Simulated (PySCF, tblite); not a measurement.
# C₅H₄GeN₂: geometry, infrared bands and NMR shifts

Wanted: the infrared bands and NMR shifts of C₅H₄GeN₂ (`N#CC#C[C@@H]([GeH3])C#N`), by calculation.

Computed with tblite 0.8.0 and PySCF 2.14.0, with density-fitted response routines of our own, on a single molecule in the gas phase. Atoms are numbered from 0 throughout.

**1. The molecule as given**

12 atoms, charge 0, multiplicity 1; geometry from: force field or distance geometry start.

Bonds of the start (Å): N0–C1 1.17, C1–C2 1.39, C2–C3 1.22, C3–C4 1.46, C4–Ge5 1.94, C4–C6 1.46, C6–N7 1.16, C4–H8 1.12, Ge5–H9 1.56, Ge5–H10 1.55, Ge5–H11 1.55.

**2. Geometry optimisation with GFN2-xTB**

The job: settings as JSON, then the geometry in Å.

```
{"job": {"kind": "relax", "xc": "GFN2-xTB", "basis": "xTB"}, "charge": 0, "multiplicity": 1}
N      4.314500     0.150200     1.526400
C      3.247300     0.216800     1.043000
C      1.975900     0.280800     0.477300
C      0.867700     0.353200    -0.028700
C     -0.465800     0.417000    -0.613900
Ge    -1.471700    -1.189000    -0.179000
C     -1.171800     1.596800    -0.112700
N     -1.726100     2.527200     0.299700
H     -0.363200     0.494800    -1.722600
H     -1.606400    -1.303100     1.368000
H     -2.878900    -1.112500    -0.818500
H     -0.720300    -2.432900    -0.721000
```

Started as:

```
> OMP_NUM_THREADS=1 python probes_run.py task.json out
```

One launch serves the whole session: the jobs run in the order shown.

The program printed:

```text
step      E/eV     max force
  0    -553.55761    3.019
  1    -553.48726    7.021
  2    -553.73724    0.549
  3    -553.75403    0.717
  4    -553.75281    1.274
  5    -553.76999    0.246
  6    -553.77253    0.424
  7    -553.77539    0.350
  8    -553.77642    0.065
  9    -553.77670    0.050
 10    -553.77718    0.122
 11    -553.77753    0.111
 12    -553.77777    0.055
 13    -553.77790    0.048
 14    -553.77803    0.068
 15    -553.77813    0.057
 16    -553.77820    0.024
 17    -553.77823    0.018
 18    -553.77827    0.030
 19    -553.77831    0.037
 20    -553.77835    0.025
 21    -553.77839    0.013
 22    -553.77841    0.015
 23    -553.77843    0.020
 24    -553.77845    0.014
 25    -553.77847    0.012
 26    -553.77849    0.017
 27    -553.77852    0.023
 28    -553.77855    0.021
 29    -553.77857    0.012
 30    -553.77859    0.011
 31    -553.77860    0.014
 32    -553.77861    0.012
 33    -553.77862    0.007
```

Step by step: (not every step is listed) (the energy doesn't fall at every step)

```
step  energy from step 0 (eV)  largest force (eV/Å)
   0                   0.0000                3.0191
   1                   0.0703                7.0213
   2                  -0.1796                0.5491
   3                  -0.1964                0.7167
   4                  -0.1952                1.2745
   5                  -0.2124                0.2462
   6                  -0.2149                0.4242
   7                  -0.2178                0.3502
   8                  -0.2188                0.0648
  10                  -0.2196                0.1220
  12                  -0.2202                0.0551
  14                  -0.2204                0.0676
  16                  -0.2206                0.0244
  18                  -0.2207                0.0304
  20                  -0.2207                0.0245
  22                  -0.2208                0.0149
  24                  -0.2208                0.0136
  26                  -0.2209                0.0170
  28                  -0.2209                0.0207
  29                  -0.2210                0.0122
  30                  -0.2210                0.0112
  31                  -0.2210                0.0142
  32                  -0.2210                0.0124
  33                  -0.2210                0.0071
```

Close pairs (by a distance rule), those that changed most:

```
   bond  before (Å)  after (Å)  change (Å)
 C4–Ge5       1.944      2.022      +0.078
 Ge5–H9       1.557      1.491      -0.067
Ge5–H11       1.551      1.495      -0.056
Ge5–H10       1.548      1.494      -0.054
  C1–C2       1.393      1.361      -0.032
  N0–C1       1.173      1.149      -0.024
  C4–C6       1.463      1.439      -0.024
  C3–C4       1.458      1.435      -0.022
```

The next job starts from the end point, and lists it.

**3. Vibrational analysis with GFN2-xTB**

The job: settings as JSON, then the geometry in Å.

```
{"job": {"kind": "ir", "xc": "GFN2-xTB", "basis": "xTB"}, "charge": 0, "multiplicity": 1}
N      4.261033     0.146638     1.504572
C      3.213613     0.220100     1.037766
C      1.973530     0.298826     0.482250
C      0.887290     0.363996    -0.044598
C     -0.424071     0.434925    -0.623890
Ge    -1.492066    -1.215767    -0.151466
C     -1.137753     1.577400    -0.117613
N     -1.725961     2.462469     0.302490
H     -0.353936     0.508472    -1.716149
H     -1.616032    -1.310306     1.330887
H     -2.835233    -1.092459    -0.793205
H     -0.749216    -2.394978    -0.692943
```

The program printed:

```text
mode    cm-1     km/mol
  1      53.4      3.07
  2      77.8      4.66
  3     102.0      5.37
  4     114.2      0.63
  5     151.0      1.90
  6     170.4      2.02
  7     306.1      5.05
  8     320.6      8.01
  9     388.4      3.00
 10     455.3     23.79
 11     477.7     13.59
 12     484.7     13.95
 13     501.5     12.16
 14     517.9     33.25
 15     630.0     68.05
 16     742.3    404.25
 17     760.5     29.97
 18     825.4    108.68
 19     834.9    105.15
 20     988.6      8.96
 21    1021.3     77.71
 22    1144.8      5.63
 23    1249.1     38.15
 24    2000.7     73.06
 25    2090.1    379.80
 26    2111.2    374.46
 27    2296.9     49.20
 28    2359.9    501.43
 29    2395.7    224.98
 30    2884.1     10.03
```

The strongest bands and the atoms that carry them (share of the mass-weighted mode):

```
cm⁻¹  km/mol                        atoms
 742   404.2  H11 32 %, H9 30 %, H10 29 %
 825   108.7  H10 50 %, H11 35 %, H9 13 %
 835   105.2  H9 52 %, H11 30 %, H10 16 %
1021    77.7             H8 71 %, C4 22 %
2090   379.8           H11 49 %, H10 47 %
2111   374.5            H9 77 %, H10 16 %
2360   501.4    C1 48 %, N0 25 %, C2 16 %
2396   225.0             C6 58 %, N7 39 %
```

**4. Shielding tensors: PBE0/pcSseg-1**

Same as in step 3 but for these lines:

```diff
@@ -1,2 +1,2 @@
-{"job": {"kind": "ir", "xc": "GFN2-xTB", "basis": "xTB"}, "charge": 0, "multiplicity": 1}
+{"job": {"kind": "nmr", "xc": "PBE0", "basis": "pcSseg-1"}, "charge": 0, "multiplicity": 1}
 N      4.261033     0.146638     1.504572
```

Method: GIAO PBE0/pcSseg-1 NMR shielding, non-relativistic, gas phase.

The program printed:

```text
coarse grid: 53448 points
cycle   1  E = -2378.3236422487  dE =  6.355e-01  |g| = 1.017e+00  |ddm| = 3.892e+00
cycle   2  E = -2377.9111846920  dE =  4.125e-01  |g| = 1.648e+00  |ddm| = 2.089e+00
cycle   3  E = -2378.3856534475  dE = -4.745e-01  |g| = 5.352e-01  |ddm| = 1.679e+00
cycle   4  E = -2378.4473230482  dE = -6.167e-02  |g| = 9.408e-02  |ddm| = 4.214e-01
cycle   5  E = -2378.4482194625  dE = -8.964e-04  |g| = 5.613e-02  |ddm| = 9.948e-02
cycle   6  E = -2378.4489831727  dE = -7.637e-04  |g| = 8.719e-03  |ddm| = 4.312e-02
cycle   7  E = -2378.4489947359  dE = -1.156e-05  |g| = 3.952e-03  |ddm| = 8.600e-03
cycle   8  E = -2378.4489974779  dE = -2.742e-06  |g| = 1.721e-03  |ddm| = 4.061e-03
final grid: 112552 points
cycle   9  E = -2378.4490130698  dE =  2.846e-06  |g| = 4.034e-03  |ddm| = 4.460e-03
cycle  10  E = -2378.4489956751  dE =  1.739e-05  |g| = 9.868e-03  |ddm| = 9.970e-03
cycle  11  E = -2378.4490165420  dE = -2.087e-05  |g| = 3.104e-04  |ddm| = 7.034e-03
cycle  12  E = -2378.4490165644  dE = -2.243e-08  |g| = 9.322e-05  |ddm| = 2.886e-04
cycle  13  E = -2378.4490165666  dE = -2.142e-09  |g| = 1.828e-05  |ddm| = 8.057e-05
cycle  14  E = -2378.4490165666  dE = -6.003e-11  |g| = 6.991e-06  |ddm| = 1.833e-05
converged SCF energy = -2378.4490165666

GIAO shielding tensors (ppm)
atom      isotropic    diamagn.    paramagn.     s11        s22        s33       span
  0 N      -44.202     342.125    -386.326   -231.847   -218.021    317.263    549.110
  1 C       75.915     267.061    -191.145    -31.248    -31.077    290.070    321.318
  2 C      119.319     242.990    -123.672     48.063     56.209    253.684    205.621
  3 C      106.825     258.600    -151.775      1.415     16.145    302.915    301.500
  4 C      183.170     249.057     -65.887    171.417    179.526    198.566     27.148
  5 Ge    1510.278    2754.270   -1243.991   1438.747   1450.900   1641.188    202.441
  6 C       69.141     259.862    -190.721    -48.042    -40.279    295.743    343.785
  7 N      -40.187     338.654    -378.841   -212.416   -190.785    282.638    495.055
  8 H       28.636      27.374       1.262     24.688     26.094     35.126     10.438
  9 H       27.471      27.947      -0.476     21.191     23.094     38.127     16.936
 10 H       27.469      27.685      -0.216     20.720     22.489     39.199     18.478
 11 H       27.591      27.846      -0.256     20.892     22.922     38.958     18.066
```

Wall time 50 s (1 thread of Arm Neoverse N1, shared host); peak memory 0.85 GiB.

Shifts follow as δ = σ(reference) − σ, with reference shieldings (ppm) from runs at the same level and on the same kind of geometry: ¹H TMS 31.72, ¹³C TMS 186.9, ¹⁵N NH3 267.7, ⁷³Ge GeMe4 1331. The references are single molecules in the gas phase, so shifts against H2O, NH3, PH3, H3PO4 or CFCl3 are not on the usual liquid scales and can be off by tens of ppm. Atoms listed in one row are averaged.

```
       atoms                                         environment  σ (ppm)  δ (ppm)
          C6                                      nitrile carbon     69.1    117.8
          C1                                      nitrile carbon     75.9    111.0
          C3                                       alkyne carbon    106.8     80.1
          C2                                       alkyne carbon    119.3     67.6
          C4                 sp3 CH bonded to Ge, α to a nitrile    183.2      3.8
H9, H10, H11                 hydrogen on a germanium bonded to C    27.51     4.21
          H8  hydrogen on an sp3 CH bonded to Ge, α to a nitrile    28.64     3.08
          N0                                    nitrile nitrogen    -44.2    311.9
          N7                                    nitrile nitrogen    -40.2    307.9
         Ge5                          germanium bonded to C, 3 H     1510     -179
```

Charges from the same density, by scheme (e):

```
atoms  Mulliken    IAO  Hirshfeld  ESP fit
   N0     -0.21  -0.20      -0.18    -0.45
   C1     -0.12   0.14       0.09     0.57
   C2      0.01  -0.08      -0.03    -0.38
   C3      0.33   0.04       0.01     0.22
   C4     -0.60  -0.38      -0.06    -0.40
  Ge5      0.32   0.55       0.36     0.35
   C6      0.17   0.14       0.08     0.44
   N7     -0.22  -0.23      -0.21    -0.45
```

Mayer bond orders: N0–C1 2.88, C1–C2 1.16, C2–C3 2.14, C3–C4 1.00, C4–Ge5 0.76, C4–C6 0.97, C6–N7 3.04.

**5. What came out**

| quantity | value |
| --- | --- |
| strongest single infrared mode (GFN2-xTB) | 2360 cm⁻¹, 501 km/mol |
| zero-point energy (GFN2-xTB) | 40.7 kcal/mol |
| ¹³C shifts against TMS (PBE0/pcSseg-1) | 117.8, 111.0, 80.1, 67.6, 3.8 ppm |
| ¹H shifts against TMS (PBE0/pcSseg-1, means over atoms taken as alike) | 4.21, 3.08 ppm |
| ¹⁵N shifts against NH3 (PBE0/pcSseg-1) | 311.9, 307.9 ppm |
| ⁷³Ge shifts against GeMe4 (PBE0/pcSseg-1) | -179 ppm |

What this shows: Over 33 steps the energy fell by 0.221 eV; of the close pairs, C4–Ge5 changed most, 1.944 to 2.022 Å. No mode is imaginary among the 30: a minimum at this level. The strongest single mode, at 2360 cm⁻¹, moves mainly C1 and N0. Unscaled tight-binding wavenumbers are off by several per cent, some by more. Its intensities can rank the bands wrongly. At PBE0/pcSseg-1: The largest span, 549 ppm, is at N0, where the paramagnetic term is -386 ppm. Spin-orbit coupling is left out, which matters for shieldings and couplings at and beside the heavy atoms.
